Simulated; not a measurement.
# SnSe (GeS type): the structure under pressure, part 2 of 4

The task, for SnSe (GeS type): follow the structure under pressure.

DFT PBE, scalar-relativistic, plane waves, PAW. Earlier steps stand in the parts before.

## Step 3: Cell and atoms relaxed at 5 GPa

It takes the final geometry of step 2.

input.yaml reads:

```yaml
crystal:
  lattice:
    - [11.4190025668, 0.0, 0.0]
    - [0.0, 4.1608988263, 0.0]
    - [0.0, 0.0, 4.3388625091]
  atoms:
    - { symbol: Sn, position: [0.1175584051, 0.25, 0.9126305396] }
    - { symbol: Sn, position: [0.8824415949, 0.75, 0.0873694604] }
    - { symbol: Sn, position: [0.3824415949, 0.75, 0.4126305396] }
    - { symbol: Sn, position: [0.6175584051, 0.25, 0.5873694604] }
    - { symbol: Se, position: [0.8578354702, 0.25, 0.5218662941] }
    - { symbol: Se, position: [0.1421645298, 0.75, 0.4781337059] }
    - { symbol: Se, position: [0.6421645298, 0.75, 0.0218662941] }
    - { symbol: Se, position: [0.3578354702, 0.25, 0.9781337059] }
scf:
  occupations: { method: gaussian, width: 0.03 }
output:
  forces: true
  stress: true
  eigenvalues: true
hamiltonian:
  xc: pbe
basis:
  ecutwfc: 500
kpoints:
  mp_grid: { grid: [4, 12, 12] }
relax:
  f_tol: 0.002
  max_steps: 60
  cell: { stress_tol: 0.02, p_target: 5 }
```

Started as:

```sh
dft run input.yaml --threads 3 --pin off --max-ram 8192MiB --backend cpu --events-out ev --progress --plain --runs-dir out
```

The program printed:

```text
Warning: RAYON_NUM_THREADS=3 ignored (pool sized by the plan → 3); use --threads N
Engine: dft, x86_64-unknown-linux-gnu
Pseudopotentials: kind: paw
Pseudopotential: Sn, paw, valence charge 14, recommended cutoff 420 eV (normal), Sn.paw
Pseudopotential: Se, paw, valence charge 16, recommended cutoff 420 eV (normal), Se.paw
Functional definition: PBE
  parameter kappa = 0.804
  parameter beta = 0.06672455060314922
  exchange = pbe_x(kappa = kappa, mu = beta*pi^2/3)
  correlation = pbe_c(beta = beta)
Crystal: 8 atoms, lattice volume = 206.154 Å³
Basis set: ecut = 500 eV, 5197 PW (Γ), exchange–correlation on 180×64×64 points (8 copies of the dense FFT grid, shifted against one another)
Bands: 72, of which v1, the nominal top of the filled ones, is band 60 counted from 1 (59 counted from 0)
Symmetry: 8 space group operations
Space group: Pnma (ITA 62), of the structure as read, at distance tolerance 5.9e-5 Å
k-points: 147 of 576
Non-local potential: Sn, projectors of the file, l = 0: 2, l = 1: 2, l = 2: 2, l = 3: 2
Non-local potential: Se, projectors of the file, l = 0: 2, l = 1: 2, l = 2: 3, l = 3: 1
PAW form: soft (Blöchl's): semilocal exchange-correlation on the pseudo side does not see the compensation charge
PAW one-centre angular grid: Sn, 590 points (default); XC on 64 Gauss nodes
PAW one-centre angular grid: Se, 590 points (default); XC on 64 Gauss nodes
Initial density: superposition of atomic densities (neutral atoms: chi_scale 0, normalization atom), corrected by the library's trained network
Initial wavefunctions: pseudopotential atomic-orbital guess
Functional: x = pbe(κ = 0.804, μ = 0.2195149727645171), c = pbe(β = 0.06672455060314922)
SCF iter   1: F=—  HF=-45976.512052 eV  |F-HF|=—  |Δ(HF+E_count)|=         —  Δρ=1.41e-3  dr2=3.78e-3  ethr=1.77e-3  ⟨swp⟩=6.5  Hψ=39929  notcnv=0  defer=68
preconditioner: auto → Resta (q_TF=auto, 2.493 Å⁻¹)  ε∞=2.9  [insulator: Δε(μ)=0.434 eV  Ē_g=16.827 eV  σ=0.030 eV  W_gap=1.00  n_scr=56 (ndim 8)  ℏωp=23.1 eV  f_vac=0.001  D(μ)=0.00/eV (n_scr^D=0)  ε∞_Penn≈2.9]
SCF iter   2: F=—  HF=-45976.509156 eV  |F-HF|=—  |Δ(HF+E_count)|=   2.90e-3  Δρ=7.38e-4  dr2=9.71e-4  ethr=3.15e-6  ⟨swp⟩=2.0  Hψ=21540  notcnv=0  defer=640
SCF iter   3: F=—  HF=-45976.509514 eV  |F-HF|=—  |Δ(HF+E_count)|=   3.58e-4  Δρ=2.79e-4  dr2=9.58e-5  ethr=8.09e-7  ⟨swp⟩=3.0  Hψ=18494  notcnv=0  defer=640
SCF iter   4: F=—  HF=-45976.509556 eV  |F-HF|=—  |Δ(HF+E_count)|=   4.22e-5  Δρ=1.07e-4  dr2=1.51e-5  ethr=7.99e-8  ⟨swp⟩=2.0  Hψ=18522  notcnv=0  defer=640
SCF iter   5: F=—  HF=-45976.509561 eV  |F-HF|=—  |Δ(HF+E_count)|=   5.22e-6  Δρ=1.69e-5  dr2=5.46e-7  ethr=1.26e-8  ⟨swp⟩=2.0  Hψ=15582  notcnv=0  defer=640
SCF iter   6: F=-45976.509561 eV  HF=-45976.509561 eV  |F-HF|=5.37e-9  |Δ(HF+E_count)|=   7.51e-8  Δρ=6.40e-6  dr2=6.40e-8  ethr=8.33e-11  ⟨swp⟩=10.1  Hψ=51975  notcnv=0
SCF 1 converged in 6 iterations: F = -45976.509561 eV  dr2 = 6.40e-8
relax step   1: F+E_penalty+E_count = -45976.50956096 eV  Δ(F+E_penalty+E_count) = +0.000e0 eV  max|allowed force component| = 2.937e-4 eV/Å  Δτ_max = 0.0000 Å  P = +3.001 GPa  Ω = 206.154 Å³  (6 SCF iters, dr2 threshold 1.00e-7 eV, accepted)
Crystal: 8 atoms, lattice volume = 187.705 Å³
Basis set: ecut = 500 eV, 4791 PW (Γ), exchange–correlation on 180×64×64 points (8 copies of the dense FFT grid, shifted against one another)
Initial density: handed on by an earlier stage of this run
Initial wavefunctions: those handed on with the density
iter 1 solved again at ethr=7.53e-5 eV; its pass at ethr=3.10e-3 eV (dr2=9.04e-2 eV) is discarded
SCF iter   1: F=—  HF=-45975.884886 eV  |F-HF|=—  |Δ(HF+E_count)|=         —  Δρ=5.54e-3  dr2=9.15e-2  ethr=7.53e-5  ⟨swp⟩=2.9  Hψ=51508  notcnv=0
preconditioner: auto → Resta (q_TF=auto, 2.532 Å⁻¹)  ε∞=3.0  [insulator: Δε(μ)=0.187 eV  Ē_g=17.165 eV  σ=0.030 eV  W_gap=1.00  n_scr=56 (ndim 8)  ℏωp=24.2 eV  f_vac=0.000  D(μ)=0.00/eV (n_scr^D=0)  ε∞_Penn≈3.0]
SCF iter   2: F=—  HF=-45975.863952 eV  |F-HF|=—  |Δ(HF+E_count)|=   2.09e-2  Δρ=2.55e-3  dr2=1.63e-2  ethr=7.53e-5  ⟨swp⟩=4.0  Hψ=19510  notcnv=0
SCF iter   3: F=—  HF=-45975.860190 eV  |F-HF|=—  |Δ(HF+E_count)|=   3.76e-3  Δρ=5.40e-4  dr2=8.13e-4  ethr=1.36e-5  ⟨swp⟩=2.1  Hψ=14171  notcnv=0
SCF iter   4: F=—  HF=-45975.860199 eV  |F-HF|=—  |Δ(HF+E_count)|=   9.05e-6  Δρ=1.52e-4  dr2=4.36e-5  ethr=6.78e-7  ⟨swp⟩=2.0  Hψ=13072  notcnv=0
SCF iter   5: F=—  HF=-45975.860232 eV  |F-HF|=—  |Δ(HF+E_count)|=   3.35e-5  Δρ=3.46e-5  dr2=2.42e-6  ethr=3.63e-8  ⟨swp⟩=2.0  Hψ=19404  notcnv=0
SCF iter   6: F=-45975.860232 eV  HF=-45975.860232 eV  |F-HF|=1.02e-7  |Δ(HF+E_count)|=   1.18e-7  Δρ=1.40e-5  dr2=4.63e-7  ethr=6.67e-10  ⟨swp⟩=7.2  Hψ=48907  notcnv=0
SCF 2 converged in 6 iterations: F = -45975.860232 eV  dr2 = 4.63e-7
relax step   2: F+E_penalty+E_count = -45975.86023208 eV  Δ(F+E_penalty+E_count) = +6.493e-1 eV  max|allowed force component| = 1.326e-1 eV/Å  Δτ_max = 0.0923 Å  P = +8.488 GPa  Ω = 187.705 Å³  energy of the carried Pulay correction = +6.460e-4 eV  (6 SCF iters, dr2 threshold 8.00e-7 eV, rejected (line search))
Crystal: 8 atoms, lattice volume = 199.232 Å³
Basis set: ecut = 500 eV, 5065 PW (Γ), exchange–correlation on 180×64×64 points (8 copies of the dense FFT grid, shifted against one another)
iter 1 solved again at ethr=4.61e-5 eV; its pass at ethr=3.10e-3 eV (dr2=5.53e-2 eV) is discarded
SCF iter   1: F=—  HF=-45976.359106 eV  |F-HF|=—  |Δ(HF+E_count)|=         —  Δρ=4.62e-3  dr2=5.46e-2  ethr=4.61e-5  ⟨swp⟩=2.9  Hψ=52684  notcnv=0
preconditioner: auto → Resta (q_TF=auto, 2.507 Å⁻¹)  ε∞=2.9  [insulator: Δε(μ)=0.373 eV  Ē_g=16.948 eV  σ=0.030 eV  W_gap=1.00  n_scr=56 (ndim 8)  ℏωp=23.5 eV  f_vac=0.001  D(μ)=0.00/eV (n_scr^D=0)  ε∞_Penn≈2.9]
SCF iter   2: F=—  HF=-45976.345919 eV  |F-HF|=—  |Δ(HF+E_count)|=   1.32e-2  Δρ=2.03e-3  dr2=9.23e-3  ethr=4.55e-5  ⟨swp⟩=3.4  Hψ=18578  notcnv=0  defer=1
SCF iter   3: F=—  HF=-45976.344055 eV  |F-HF|=—  |Δ(HF+E_count)|=   1.86e-3  Δρ=4.46e-4  dr2=5.19e-4  ethr=7.69e-6  ⟨swp⟩=2.9  Hψ=20430  notcnv=0  defer=1
SCF iter   4: F=—  HF=-45976.344106 eV  |F-HF|=—  |Δ(HF+E_count)|=   5.03e-5  Δρ=1.17e-4  dr2=2.62e-5  ethr=4.33e-7  ⟨swp⟩=2.0  Hψ=12535  notcnv=0  defer=1
SCF iter   5: F=—  HF=-45976.344128 eV  |F-HF|=—  |Δ(HF+E_count)|=   2.21e-5  Δρ=2.72e-5  dr2=1.58e-6  ethr=2.18e-8  ⟨swp⟩=2.0  Hψ=19399  notcnv=0  defer=1
SCF iter   6: F=—  HF=-45976.344164 eV  |F-HF|=—  |Δ(HF+E_count)|=   3.59e-5  Δρ=1.03e-5  dr2=2.74e-7  ethr=1.31e-9  ⟨swp⟩=2.0  Hψ=19399  notcnv=0  defer=1
SCF iter   7: F=—  HF=-45976.344164 eV  |F-HF|=—  |Δ(HF+E_count)|=   1.30e-7  Δρ=3.50e-6  dr2=3.08e-8  ethr=2.28e-10  ⟨swp⟩=2.0  Hψ=19399  notcnv=0  defer=1
SCF iter   8: F=—  HF=-45976.344164 eV  |F-HF|=—  |Δ(HF+E_count)|=   1.56e-8  Δρ=8.84e-7  dr2=1.93e-9  ethr=2.56e-11  ⟨swp⟩=2.0  Hψ=16459  notcnv=0  defer=1
SCF iter   9: F=—  HF=-45976.344164 eV  |F-HF|=—  |Δ(HF+E_count)|=   1.75e-9  Δρ=2.25e-7  dr2=9.58e-11  ethr=1.61e-12  ⟨swp⟩=2.0  Hψ=19399  notcnv=0  defer=1
SCF iter  10: F=-45976.344164 eV  HF=-45976.344164 eV  |F-HF|=1.46e-11  |Δ(HF+E_count)|=  1.24e-10  Δρ=3.63e-8  dr2=2.50e-12  ethr=1.00e-12  ⟨swp⟩=6.1  Hψ=42660  notcnv=0
SCF 3 converged in 10 iterations: F = -45976.344164 eV  dr2 = 2.50e-12
relax step   3: F+E_penalty+E_count = -45976.34416394 eV  Δ(F+E_penalty+E_count) = +1.654e-1 eV  max|allowed force component| = 2.971e-2 eV/Å  Δτ_max = 0.0223 Å  P = +4.810 GPa  Ω = 199.232 Å³  energy of the carried Pulay correction = +2.329e-4 eV  (10 SCF iters, accepted)
[... 13 lines left out ...]
relax step   4: F+E_penalty+E_count = -45976.30860129 eV  Δ(F+E_penalty+E_count) = +3.556e-2 eV  max|allowed force component| = 3.379e-2 eV/Å  Δτ_max = 0.0214 Å  P = +5.069 GPa  Ω = 198.038 Å³  energy of the carried Pulay correction = +2.745e-4 eV  (6 SCF iters, dr2 threshold 1.28e-7 eV, accepted)
[... 11 lines left out ...]
relax step   5: F+E_penalty+E_count = -45976.29880006 eV  Δ(F+E_penalty+E_count) = +9.801e-3 eV  max|allowed force component| = 1.614e-2 eV/Å  Δτ_max = 0.0593 Å  P = +4.973 GPa  Ω = 197.662 Å³  energy of the carried Pulay correction = +2.835e-4 eV  (6 SCF iters, dr2 threshold 7.13e-8 eV, accepted)
[... 12 lines left out ...]
relax step   6: F+E_penalty+E_count = -45976.30450807 eV  Δ(F+E_penalty+E_count) = -5.708e-3 eV  max|allowed force component| = 6.997e-3 eV/Å  Δτ_max = 0.0092 Å  P = +4.958 GPa  Ω = 197.828 Å³  energy of the carried Pulay correction = +2.787e-4 eV  (6 SCF iters, dr2 threshold 1.63e-8 eV, accepted)
[... 11 lines left out ...]
relax step   7: F+E_penalty+E_count = -45976.30304862 eV  Δ(F+E_penalty+E_count) = +1.459e-3 eV  max|allowed force component| = 9.494e-4 eV/Å  Δτ_max = 0.0031 Å  P = +4.997 GPa  Ω = 197.779 Å³  energy of the carried Pulay correction = +2.804e-4 eV  (6 SCF iters, dr2 threshold 7.71e-9 eV, accepted)
Initial wavefunctions: pseudopotential atomic-orbital guess (no wavefunctions were taken with the density)
iter 1 solved again at ethr=1.59e-7 eV; its pass at ethr=3.10e-3 eV (dr2=1.91e-4 eV) is discarded
SCF iter   1: F=—  HF=-45976.302775 eV  |F-HF|=—  |Δ(HF+E_count)|=         —  Δρ=1.08e-5  dr2=2.05e-8  ethr=1.59e-7  ⟨swp⟩=3.0  Hψ=65778  notcnv=0
eigensolver tolerance schedule: the retry pair's looser diagonalisation over-reported the residual by 9291.33 of it (diagonalisation noise at 0.91 of the residual, at the tolerance the schedule requests for it); recorded, not acted on — ethr = c·dr2/N_el stays at c = 1.0e-1
SCF iter   2: F=—  HF=-45976.302807 eV  |F-HF|=—  |Δ(HF+E_count)|=   3.19e-5  Δρ=5.75e-6  dr2=6.12e-9  ethr=1.71e-11  ⟨swp⟩=3.3  Hψ=22578  notcnv=0
SCF iter   3: F=—  HF=-45976.302807 eV  |F-HF|=—  |Δ(HF+E_count)|=   7.79e-8  Δρ=1.26e-6  dr2=5.79e-10  ethr=5.10e-12  ⟨swp⟩=2.0  Hψ=16464  notcnv=0
SCF iter   4: F=—  HF=-45976.302807 eV  |F-HF|=—  |Δ(HF+E_count)|=   3.52e-9  Δρ=2.28e-7  dr2=3.30e-11  ethr=1.00e-12  ⟨swp⟩=3.0  Hψ=19404  notcnv=0
iter 5 did not close the SCF: its close was put off for the readings that it lacked (scf_convergence_deferred on its scf_iter line)
SCF iter   5: F=-45976.302807 eV  HF=-45976.302807 eV  |F-HF|=2.91e-11  |Δ(HF+E_count)|=  5.82e-11  Δρ=3.25e-8  dr2=1.23e-12  ethr=1.00e-12  ⟨swp⟩=1.0  Hψ=10584  notcnv=0
iter 6 did not close the SCF: its close was put off for the readings that it lacked (scf_convergence_deferred on its scf_iter line)
SCF iter   6: F=-45976.302807 eV  HF=-45976.302807 eV  |F-HF|=7.28e-12  |Δ(HF+E_count)|=  1.46e-11  Δρ=8.71e-9  dr2=1.18e-13  ethr=1.00e-12  ⟨swp⟩=1.0  Hψ=10584  notcnv=0
iter 7 did not close the SCF: its close was put off for the readings that it lacked (scf_convergence_deferred on its scf_iter line)
SCF iter   7: F=-45976.302807 eV  HF=-45976.302807 eV  |F-HF|=1.46e-11  |Δ(HF+E_count)|=  1.46e-11  Δρ=2.26e-9  dr2=1.27e-14  ethr=1.00e-12  ⟨swp⟩=1.0  Hψ=10584  notcnv=0
iter 8 did not close the SCF: its close was put off for the readings that it lacked (scf_convergence_deferred on its scf_iter line)
SCF iter   8: F=-45976.302807 eV  HF=-45976.302807 eV  |F-HF|=7.28e-12  |Δ(HF+E_count)|=  1.46e-11  Δρ=8.65e-10  dr2=1.28e-15  ethr=1.00e-12  ⟨swp⟩=1.0  Hψ=10584  notcnv=0
SCF iter   9: F=-45976.302807 eV  HF=-45976.302807 eV  |F-HF|=1.46e-11  |Δ(HF+E_count)|=  1.46e-11  Δρ=2.79e-10  dr2=1.04e-16  ethr=1.00e-12  ⟨swp⟩=2.3  Hψ=30767  notcnv=0
SCF 8 converged in 9 iterations: F = -45976.302807 eV  dr2 = 1.04e-16
relax step   8: F+E_penalty+E_count = -45976.30280716 eV  Δ(F+E_penalty+E_count) = +2.415e-4 eV  max|allowed force component| = 9.190e-4 eV/Å  Δτ_max = 0.0000 Å  P = +4.996 GPa  Ω = 197.779 Å³  stress off target by 8.61e-3 GPa  SCF on the basis re-selected at this cell (its energy is not comparable with the rows above)  (9 SCF iters)
basis re-selected at this cell: Δ(F+E_penalty+E_count) = +2.415e-4 eV, ΔP = -0.001 GPa vs the last step (what re-selecting the basis moved, of the pressure what is left beyond the Pulay correction that the steps carried, after the strain that the cell walked since its last selection, with what the two solves' SCF thresholds leave and, on support functions, any second-order correction that the steps lacked; it is no measure of the basis error at this ecutwfc). This SCF's stress stands 8.61e-3 GPa from its target on what of the cell is left free (relax.cell.stress_tol is 2.00e-2 GPa) and its largest allowed force component is 9.19e-4 eV/Å (relax.f_tol is 2.00e-3 eV/Å): within both
SCF converged after 9 iterations
Free energy (F): -45976.302807 eV
Harris-Foulkes:  -45976.302807 eV  (|F-HF|=1.46e-11)
Internal energy: -45976.302807 eV  (E = F + TS)
E sigma→0 (E₀):  -45976.302807 eV
Fermi energy:    10.404803 eV
--- Per-component energies (eV) ---
  E_band       = -1754.829213
  E_kinetic    = 1222.234804
  E_local      = -12586.748689  (includes V_loc(G=0)·N_el)
  E_nonlocal   = -2513.668033
  E_hartree    = 6717.575852
  E_xc         = -1953.162668
  E_vxc        = -783.691202  (∫ρ·V_xc dr)
  E_paw        = -24179.978971  (= ΣΔE_a)
  E_vpaw       = -528.106969  (= ΣTr[D̂ρ^β])
  E_aug_tail   = -0.000826  (compensation charges beyond the density's cutoff)
  E_ewald      = -12682.554275
  E_smearing   = -0.000000  (= −TS)
  E_closure    = -0.000000  (closes the sum)
  Σ components = -45976.302807   (vs F -45976.302807, Δ=0.00e0)
--- Forces (eV/Å), atoms counted from 1 ---
  atom   1  Sn     0.00091895     0.00000000    -0.00015586
  atom   2  Sn    -0.00091895     0.00000000     0.00015586
  atom   3  Sn    -0.00091895     0.00000000    -0.00015586
  atom   4  Sn     0.00091895     0.00000000     0.00015586
  atom   5  Se    -0.00074037     0.00000000     0.00006796
  atom   6  Se     0.00074037     0.00000000    -0.00006796
  atom   7  Se     0.00074037     0.00000000     0.00006796
  atom   8  Se    -0.00074037     0.00000000    -0.00006796
  max |Σ_I F_I| component: 4.34e-19 eV/Å
--- Stress (GPa, compression-positive) ---
        4.991394       0.000000       0.000000
        0.000000       4.996950       0.000000
        0.000000       0.000000       5.000823
  P = ⅓ Tr σ = 4.9964 GPa (49.964 kbar)
--- Band table (eV; the first three rows and the last of 147) ---
  k-point 0: bands = ["-37.3104", "-37.3103", "-37.3102", "-37.3102", "-37.3084", "-37.3083", "-37.3082", "-37.3081", "-37.2989", "-37.2987", "-37.2987", "-37.2986", "-37.2958", "-37.2956", "-37.2956", "-37.2953", "-37.2931", "-37.2930", "-37.2929", "-37.2928", "-11.2629", "-11.2521", "-11.2456", "-11.2454", "-11.2450", "-11.2382", "-11.2345", "-11.2340", "-11.2260", "-11.2245", "-11.2235", "-11.2213", "-11.2107", "-11.2011", "-11.1984", "-11.1862", "-11.1829", "-11.1726", "-11.1569", "-11.1458", "-3.9787", "-3.5323", "-2.8885", "-2.2306", "2.8700", "4.2665", "4.3073", "5.1746", "5.2197", "6.4394", "6.4642", "6.8292", "7.0911", "7.2791", "7.5666", "8.2472", "8.4392", "8.7456", "9.4112", "9.5234", "10.5515", "13.4327", "13.4361", "13.5276", "13.7070", "13.7247", "14.6946", "14.7416", "14.9291", "15.3109", "15.4158", "16.0517"]
  k-point 1: bands = ["-37.3104", "-37.3103", "-37.3102", "-37.3102", "-37.3083", "-37.3083", "-37.3082", "-37.3081", "-37.2989", "-37.2987", "-37.2987", "-37.2986", "-37.2958", "-37.2956", "-37.2956", "-37.2953", "-37.2931", "-37.2930", "-37.2929", "-37.2928", "-11.2624", "-11.2510", "-11.2456", "-11.2453", "-11.2443", "-11.2392", "-11.2345", "-11.2342", "-11.2264", "-11.2240", "-11.2225", "-11.2219", "-11.2102", "-11.2014", "-11.1983", "-11.1865", "-11.1828", "-11.1729", "-11.1567", "-11.1460", "-3.9423", "-3.4997", "-2.8732", "-2.2313", "2.7190", "4.1432", "4.2299", "4.9090", "5.1554", "6.4974", "6.5192", "7.0081", "7.1415", "7.5988", "7.6121", "8.2066", "8.4706", "8.9371", "9.3612", "9.5434", "10.5460", "13.0878", "13.4343", "13.5615", "13.6012", "13.7775", "14.5182", "14.5982", "14.9587", "15.0122", "15.3892", "15.6429"]
  k-point 2: bands = ["-37.3104", "-37.3103", "-37.3102", "-37.3102", "-37.3083", "-37.3083", "-37.3082", "-37.3081", "-37.2989", "-37.2987", "-37.2987", "-37.2986", "-37.2958", "-37.2956", "-37.2955", "-37.2953", "-37.2931", "-37.2930", "-37.2929", "-37.2928", "-11.2609", "-11.2480", "-11.2457", "-11.2453", "-11.2423", "-11.2414", "-11.2358", "-11.2340", "-11.2275", "-11.2236", "-11.2226", "-11.2199", "-11.2090", "-11.2021", "-11.1980", "-11.1870", "-11.1824", "-11.1738", "-11.1560", "-11.1465", "-3.8357", "-3.4041", "-2.8344", "-2.2387", "2.3605", "3.7911", "3.8425", "4.6833", "4.9576", "6.6814", "6.6917", "7.2896", "7.3898", "7.7415", "8.0323", "8.4529", "8.5548", "9.1945", "9.3267", "9.5464", "10.6296", "12.4100", "12.8052", "13.3253", "13.6689", "13.9192", "13.9358", "14.3555", "14.7487", "14.8512", "15.3139", "15.3448"]
  k-point 146: bands = ["-37.3103", "-37.3103", "-37.3103", "-37.3103", "-37.3081", "-37.3081", "-37.3081", "-37.3081", "-37.2987", "-37.2987", "-37.2987", "-37.2987", "-37.2956", "-37.2956", "-37.2956", "-37.2956", "-37.2929", "-37.2929", "-37.2929", "-37.2929", "-11.2658", "-11.2658", "-11.2658", "-11.2658", "-11.2359", "-11.2359", "-11.2359", "-11.2359", "-11.2134", "-11.2134", "-11.2134", "-11.2134", "-11.1908", "-11.1908", "-11.1908", "-11.1908", "-11.1682", "-11.1682", "-11.1682", "-11.1682", "-2.4224", "-2.4224", "-2.4224", "-2.4224", "3.3953", "3.3953", "3.3953", "3.3953", "5.0968", "5.0968", "5.0968", "5.0968", "5.9585", "5.9585", "5.9585", "5.9585", "8.4887", "8.4887", "8.4887", "8.4887", "12.5195", "12.5195", "12.5195", "12.5195", "15.3913", "15.3913", "15.3913", "15.3913", "16.8745", "16.8745", "16.8745", "16.8745"]
--- Relaxed structure (7 steps of the walk, 6 accepted, 1 SCFs on fresh bases) ---
  F+E_penalty+E_count = -45976.30280716 eV   max|allowed force component| = 9.190e-4 eV/Å   (the final SCF, on the basis selected at the relaxed cell)
  cell:  # Å, volume = 197.7794 Å³
    - [11.272220275886989, 0.0, 0.0]
    - [0.0, 4.13364477137825, 0.0]
    - [0.0, 0.0, 4.244617125407199]
  atoms:
    - { symbol: Sn, position: [0.11686164398394434, 0.25, 0.931308022894949] }
    - { symbol: Sn, position: [0.8831383560160555, 0.7499999999999999, 0.06869197710505093] }
    - { symbol: Sn, position: [0.38313835601605556, 0.7499999999999999, 0.4313080228949491] }
    - { symbol: Sn, position: [0.6168616439839444, 0.25, 0.5686919771050509] }
    - { symbol: Se, position: [0.8590972091677452, 0.25, 0.518413272194092] }
    - { symbol: Se, position: [0.14090279083225457, 0.7499999999999999, 0.48158672780590783] }
    - { symbol: Se, position: [0.6409027908322545, 0.7499999999999999, 0.01841327219409195] }
    - { symbol: Se, position: [0.35909720916774546, 0.25, 0.981586727805908] }
```

It took 4.4 min on 3 threads of Intel Xeon 6975P-C (Granite Rapids), shared host; peak memory 2 GiB.

Relaxation path:

```csv
step,energy from step 1 (eV/cell),largest force component (eV/Å),pressure (GPa),volume (Å³)
1,0.0000,0.0003,3.00,206.15
2,0.6493,0.1326,8.49,187.70
3,0.1654,0.0297,4.81,199.23
4,0.2010,0.0338,5.07,198.04
5,0.2108,0.0161,4.97,197.66
6,0.2051,0.0070,4.96,197.83
7,0.2065,0.0009,5.00,197.78
8,0.2068,0.0009,5.00,197.78
```

Step 1 is the start. Step 8 repeats the geometry before it on a plane-wave basis chosen anew for that cell, so its energy need not be comparable with the rows above. Step 2 was tried and not accepted.

«Before» is this run's own start.

|  | before | after | change |
| --- | --- | --- | --- |
| a (Å) | 11.419 | 11.272 | -1.3 % |
| b (Å) | 4.161 | 4.134 | -0.7 % |
| c (Å) | 4.339 | 4.245 | -2.2 % |
| volume (Å³/atom) | 25.77 | 24.72 | -4.1 % |
| shortest distance (Å) | 2.758 | 2.739 | -0.7 % |
| space group (0.01 Å) | Pnma | Pnma | same |

The run keeps the 8 symmetry operations of the start, so it could not have lowered the symmetry.

(Part 2 of 4 ends here.)
